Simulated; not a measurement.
# GdAg2 (I4/mmm): the equilibrium volume, part 2 of 2

Aim: the volume at which the pressure of GdAg2 (I4/mmm) vanishes. The start comes from a prototype table, not from a measured structure.

DFT PBE, scalar-relativistic, plane waves, PAW.

### Step 5. Outcome

What follows sums up all 2 parts. Changes of volume or cell count from the first structure of part 1.

| quantity | value |
| --- | --- |
| volume | 22.354 Å³/atom |
| pressure | 0.00 GPa |
| conventional cell | a = 3.776 Å, b = 3.776 Å, c = 9.407 Å, α = 90.00°, β = 90.00°, γ = 90.00° |
| gap on the mesh | none (metal) |
| spin moments in spheres | Gd 6.97 μB |

What this shows: From the first run shown, the volume went from 22.06 to 22.35 Å³/atom (+1.4 %) in 2 runs, where the pressure is zero within 0.01 GPa. No U acts on the 4f shell, so its levels can lie too near the Fermi level. Spin–orbit coupling is left out, though the cell holds Gd; it splits the 4f levels.

Wall time of the runs with 3 atoms in the input: PBE single point, 2.3 s; PBE cell relaxation, 54 s. They ran on 8 threads of Arm Neoverse V2. The times give a sense of scale, and aren't a controlled comparison. The hosts were shared, and the program was a development build.
